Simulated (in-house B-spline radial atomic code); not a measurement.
# Rg⁷⁵⁺: excited configurations in jj coupling

Aim: the energies of several excited configurations of Rg⁷⁵⁺ above a reference configuration, each from its own self-consistent run.

Program: in-house B-spline radial atomic code version 1. Level of theory: Dirac-Hartree-Fock, average of configuration, Fermi nucleus, basis-set limit. These are calculated values, not measurements, unless marked.

## (1) The system

```
element       : roentgenium (Z = 111)
charge        : +75
electrons     : 36
configuration : 1s2 2s2 2p6 3s2 3p6 3d10 4s2 4p6
Hamiltonian   : Dirac-Coulomb
nucleus       : Fermi, rms radius 6.052 fm
```

The configuration is taken from the isoelectronic series, and need not be the lowest at this charge.

Settings of the run:

```ini
Z = 111
electrons = 36.0
configuration = 1s2 2s2 2p6 3s2 3p6 3d10 4s2 4p6
hamiltonian = dirac
method = hf
spin_polarised = False
nucleus = fermi
rms_radius = 6.0522139476378785
mass_number = 282
atomic_mass = 282.169343
speed_of_light = 137.035999084
```

The reference is known from an earlier run: -40844.238087 hartree in all. Up to eight levels, counted from the top:

```tsv
orbital	occupation	energy (eV)	<r> (bohr)
3s1/2	2	-15214.7	0.1070
3p1/2	2	-14732.8	0.09898
3p3/2	4	-12136.6	0.1208
3d3/2	4	-11419.2	0.1031
3d5/2	6	-10966.1	0.1091
4s1/2	2	-7288.15	0.2159
4p1/2	2	-7050.85	0.2101
4p3/2	4	-6153.49	0.2416
```

## (2) 1s2 2s2 2p6 3s2 3p6 3d10 4s1 4p6 8s1

The settings differ from step 1 so:

```diff
@@ -2,3 +2,3 @@
 electrons = 36.0
-configuration = 1s2 2s2 2p6 3s2 3p6 3d10 4s2 4p6
+configuration = 1s2 2s2 2p6 3s2 3p6 3d10 4s1 4p6 8s1
 hamiltonian = dirac
```

From the run's result record (rounded, not every field):

```text
status: converged
iterations: 11
energy [hartree]: {"total": -40630.6087734, "kinetic": 59338.0168233, "nuclear": -105479.376284, "coulomb": 5957.56243018, "exact_exchange": -446.811743108}
breit [hartree]: {"gaunt": 80.28508, "retardation": -7.815257, "frequency_dependence": -2.465401}
qed [hartree]: {"uehling": -28.79941, "wichmann_kroll": 1.811667}
recoil [hartree]: 0.04170142
orbitals [hartree, bohr; first row names the columns]:
  - ["name", "occ", "eps", "<r>"]
  - ["1s1/2", 2.0, -7094.8108, 0.0099941]
  - ["2s1/2", 2.0, -1596.342, 0.040929]
  - ["2p1/2", 2.0, -1557.9766, 0.031878]
  - ["2p3/2", 4.0, -1178.1938, 0.044983]
  - ["3s1/2", 2.0, -562.64585, 0.10703]
  - ["3p1/2", 2.0, -545.13954, 0.098908]
  - ["3p3/2", 4.0, -449.54285, 0.12069]
  - ["3d3/2", 4.0, -423.34132, 0.103]
  - ["3d5/2", 6.0, -406.64333, 0.10897]
  - ["4s1/2", 1.0, -270.40713, 0.21568]
  - ["4p1/2", 2.0, -261.62033, 0.20947]
  - ["4p3/2", 4.0, -228.42116, 0.24093]
  - ["8s1/2", 1.0, -54.524482, 1.0515]
sum_r [bohr^k]: {"-1": 951.0694, "1": 4.95587, "2": 1.917567}
energy_minus_base [hartree]: 213.629313
```

Run time: 0.41 s. Hardware: 1 thread, shared host.

energy_minus_base is the energy less that of the reference run.

## (3) Configuration 1s2 2s2 2p6 3s2 3p6 3d-4 3d+5 4s2 4p6 6s1

In configurations, a minus sign after the shell means j = l − 1/2 and a plus sign j = l + 1/2; the count of electrons follows.

The settings differ from step 2 so:

```diff
@@ -2,3 +2,3 @@
 electrons = 36.0
-configuration = 1s2 2s2 2p6 3s2 3p6 3d10 4s1 4p6 8s1
+configuration = 1s2 2s2 2p6 3s2 3p6 3d-4 3d+5 4s2 4p6 6s1
 hamiltonian = dirac
```

From the record:

```text
status: converged
iterations: 8
energy [hartree]: {"total": -40544.3975285, "kinetic": 59414.0488034, "nuclear": -105413.866702, "coulomb": 5896.97153003, "exact_exchange": -441.551159556}
breit [hartree]: {"gaunt": 80.18941, "retardation": -7.796095, "frequency_dependence": -2.448793}
qed [hartree]: {"uehling": -29.01081, "wichmann_kroll": 1.82372}
recoil [hartree]: 0.04193147
orbitals [hartree, bohr; first row names the columns]:
  - ["name", "occ", "eps", "<r>"]
  - ["1s1/2", 2.0, -7097.0514, 0.0099945]
  - ["2s1/2", 2.0, -1599.2642, 0.040919]
  - ["2p1/2", 2.0, -1560.7891, 0.03188]
  - ["2p3/2", 4.0, -1180.8669, 0.044963]
  - ["3s1/2", 2.0, -564.36466, 0.10675]
  - ["3p1/2", 2.0, -547.0264, 0.098704]
  - ["3p3/2", 4.0, -450.67712, 0.12044]
  - ["3d3/2", 4.0, -425.25289, 0.10267]
  - ["3d5/2", 5.0, -408.35966, 0.10862]
  - ["4s1/2", 2.0, -270.71027, 0.21469]
  - ["4p1/2", 2.0, -262.08563, 0.20884]
  - ["4p3/2", 4.0, -228.62215, 0.24013]
  - ["6s1/2", 1.0, -102.91905, 0.55434]
sum_r [bohr^k]: {"-1": 950.4858, "1": 4.553829, "2": 1.061475}
energy_minus_base [hartree]: 299.840558
```

Wall time 0.3 s (1 thread, shared host).

## (4) 1s2 2s2 2p6 3s2 3p6 3d10 4s2 4p-1 4p+4 7p+1

The settings differ from step 3 so:

```diff
@@ -2,3 +2,3 @@
 electrons = 36.0
-configuration = 1s2 2s2 2p6 3s2 3p6 3d-4 3d+5 4s2 4p6 6s1
+configuration = 1s2 2s2 2p6 3s2 3p6 3d10 4s2 4p-1 4p+4 7p+1
 hamiltonian = dirac
```

From the record:

```text
status: converged
iterations: 8
energy [hartree]: {"total": -40651.6937938, "kinetic": 59351.5440589, "nuclear": -105517.902217, "coulomb": 5962.56516018, "exact_exchange": -447.900795708}
breit [hartree]: {"gaunt": 80.0925, "retardation": -7.814232, "frequency_dependence": -2.488292}
qed [hartree]: {"uehling": -28.90398, "wichmann_kroll": 1.816583}
recoil [hartree]: 0.04217721
orbitals [hartree, bohr; first row names the columns]:
  - ["name", "occ", "eps", "<r>"]
  - ["1s1/2", 2.0, -7095.0735, 0.0099937]
  - ["2s1/2", 2.0, -1596.3661, 0.040922]
  - ["2p1/2", 2.0, -1557.7524, 0.031882]
  - ["2p3/2", 4.0, -1178.1204, 0.04498]
  - ["3s1/2", 2.0, -562.62305, 0.10692]
  - ["3p1/2", 2.0, -544.79316, 0.099004]
  - ["3p3/2", 4.0, -449.40592, 0.12069]
  - ["3d3/2", 4.0, -423.12489, 0.10299]
  - ["3d5/2", 6.0, -406.47958, 0.10897]
  - ["4s1/2", 2.0, -270.08641, 0.21532]
  - ["4p1/2", 1.0, -261.8707, 0.20934]
  - ["4p3/2", 4.0, -228.43942, 0.24078]
  - ["7p3/2", 1.0, -66.529269, 0.8442]
sum_r [bohr^k]: {"-1": 951.4203, "1": 4.753172, "2": 1.482564}
energy_minus_base [hartree]: 192.544293
```

Run time: 0.32 s. Hardware: 1 thread, shared host.

## (5) Configuration 1s2 2s2 2p6 3s2 3p6 3d10 4s1 4p6 8p+1

The settings differ from step 4 so:

```diff
@@ -2,3 +2,3 @@
 electrons = 36.0
-configuration = 1s2 2s2 2p6 3s2 3p6 3d10 4s2 4p-1 4p+4 7p+1
+configuration = 1s2 2s2 2p6 3s2 3p6 3d10 4s1 4p6 8p+1
 hamiltonian = dirac
```

From the record:

```text
status: converged
iterations: 8
energy [hartree]: {"total": -40626.5817695, "kinetic": 59323.662649, "nuclear": -105458.773222, "coulomb": 5955.3172183, "exact_exchange": -446.788415198}
breit [hartree]: {"gaunt": 80.28301, "retardation": -7.817075, "frequency_dependence": -2.470729}
qed [hartree]: {"uehling": -28.78346, "wichmann_kroll": 1.810777}
recoil [hartree]: 0.0416837
orbitals [hartree, bohr; first row names the columns]:
  - ["name", "occ", "eps", "<r>"]
  - ["1s1/2", 2.0, -7094.8854, 0.0099941]
  - ["2s1/2", 2.0, -1596.3969, 0.040929]
  - ["2p1/2", 2.0, -1558.0372, 0.031878]
  - ["2p3/2", 4.0, -1178.2591, 0.044982]
  - ["3s1/2", 2.0, -562.70345, 0.10703]
  - ["3p1/2", 2.0, -545.20202, 0.098908]
  - ["3p3/2", 4.0, -449.60968, 0.12069]
  - ["3d3/2", 4.0, -423.40448, 0.103]
  - ["3d5/2", 6.0, -406.70781, 0.10897]
  - ["4s1/2", 1.0, -270.81311, 0.21517]
  - ["4p1/2", 2.0, -261.68105, 0.20947]
  - ["4p3/2", 4.0, -228.48547, 0.24092]
  - ["8p3/2", 1.0, -50.145741, 1.1238]
sum_r [bohr^k]: {"-1": 950.8833, "1": 5.027658, "2": 2.094177}
energy_minus_base [hartree]: 217.656317
```

Run time: 0.62 s. Hardware: 1 thread, shared host.

Radial density 4πr²n(r) and radial functions P(r) = rR(r):

```tsv
r (bohr)	4πr²n	4s1/2	8p3/2
0.00122	83.86	0.6445	0.0069
0.00187	121.4	0.7439	0.0145
0.00286	161.9	0.7975	0.0297
0.00437	192.7	0.7475	0.0589
0.00669	197.4	0.5125	0.1115
0.0102	176.7	0.0331	0.1940
0.0156	169.6	-0.6362	0.2961
0.0239	206.7	-1.1220	0.3514
0.0366	211.2	-0.7304	0.2157
0.0560	167.2	0.7377	-0.1864
0.0857	201.2	1.5972	-0.4473
0.131	132.3	-0.3098	0.1370
0.201	57.08	-2.5427	0.4601
0.307	21.68	-1.5040	-0.6513
0.469	1.035	-0.1842	0.6326
0.718	0.5154	-0.0027	-0.7175
1.10	0.8213	0.0000	0.9061
1.68	0.2378	0.0000	0.4876
2.57	8.653e-06	0.0000	0.0029
3.93	1.442e-07	0.0000	0.0004
```

Clear maxima of the radial density (full grid of the record): 0.0054, 0.030, 0.086, 0.72, 1.4 bohr.

X-ray form factor of the spherical density:

```tsv
sinθ/λ (1/Å)	f (electrons)
0	36.000
0.1	35.850
0.2	35.445
0.3	34.897
0.4	34.320
0.6	33.259
0.8	32.106
1	30.620
1.4	27.273
1.8	23.901
2.5	18.811
4	11.905
6	7.046
```

## (6) 1s2 2s2 2p6 3s2 3p6 3d10 4s2 4p-2 4p+3 6s1

The settings differ from step 5 so:

```diff
@@ -2,3 +2,3 @@
 electrons = 36.0
-configuration = 1s2 2s2 2p6 3s2 3p6 3d10 4s1 4p6 8p+1
+configuration = 1s2 2s2 2p6 3s2 3p6 3d10 4s2 4p-2 4p+3 6s1
 hamiltonian = dirac
```

From the record:

```text
status: converged
iterations: 8
energy [hartree]: {"total": -40720.83, "kinetic": 59563.0119884, "nuclear": -105841.416997, "coulomb": 6006.81738527, "exact_exchange": -449.242376638}
breit [hartree]: {"gaunt": 80.43087, "retardation": -7.81645, "frequency_dependence": -2.411286}
qed [hartree]: {"uehling": -28.99969, "wichmann_kroll": 1.822907}
recoil [hartree]: 0.0418586
orbitals [hartree, bohr; first row names the columns]:
  - ["name", "occ", "eps", "<r>"]
  - ["1s1/2", 2.0, -7092.9831, 0.0099942]
  - ["2s1/2", 2.0, -1594.9087, 0.040926]
  - ["2p1/2", 2.0, -1556.4143, 0.03188]
  - ["2p3/2", 4.0, -1176.6329, 0.04499]
  - ["3s1/2", 2.0, -561.40283, 0.10697]
  - ["3p1/2", 2.0, -543.76616, 0.09893]
  - ["3p3/2", 4.0, -448.15085, 0.12087]
  - ["3d3/2", 4.0, -421.96277, 0.10305]
  - ["3d5/2", 6.0, -405.25779, 0.10902]
  - ["4s1/2", 2.0, -269.26316, 0.21534]
  - ["4p1/2", 2.0, -260.77401, 0.20961]
  - ["4p3/2", 3.0, -227.6648, 0.24089]
  - ["6s1/2", 1.0, -102.70328, 0.55542]
sum_r [bohr^k]: {"-1": 954.3374, "1": 4.435162, "2": 1.015345}
energy_minus_base [hartree]: 123.408087
```

It took 0.3 s on 1 thread, shared host.

## (7) The excitation energies

| net move | configuration | energy above the reference (eV) | largest <r> (bohr) |
| --- | --- | --- | --- |
| 4p3/2 → 6s | 1s2 2s2 2p6 3s2 3p6 3d10 4s2 4p-2 4p+3 6s1 | 3358.11 | 0.555 |
| 4p1/2 → 7p3/2 | 1s2 2s2 2p6 3s2 3p6 3d10 4s2 4p-1 4p+4 7p+1 | 5239.40 | 0.844 |
| 4s → 8s | 1s2 2s2 2p6 3s2 3p6 3d10 4s1 4p6 8s1 | 5813.15 | 1.05 |
| 4s → 8p3/2 | 1s2 2s2 2p6 3s2 3p6 3d10 4s1 4p6 8p+1 | 5922.73 | 1.12 |
| 3d5/2 → 6s | 1s2 2s2 2p6 3s2 3p6 3d-4 3d+5 4s2 4p6 6s1 | 8159.08 | 0.554 |

**Reading.** At the bottom stands 4p3/2 → 6s (3358.11 eV), at the top 3d5/2 → 6s (8159.08 eV). Koopmans' estimate of the ionisation threshold is 6153.49 eV; 1 configuration exceeds it by over 2 % and could autoionise. Two partly filled shells share a symmetry and can mix in the average, which may lower the energy, for: 4s → 8s. These are averages over configurations, without correlation, not spectroscopic levels.
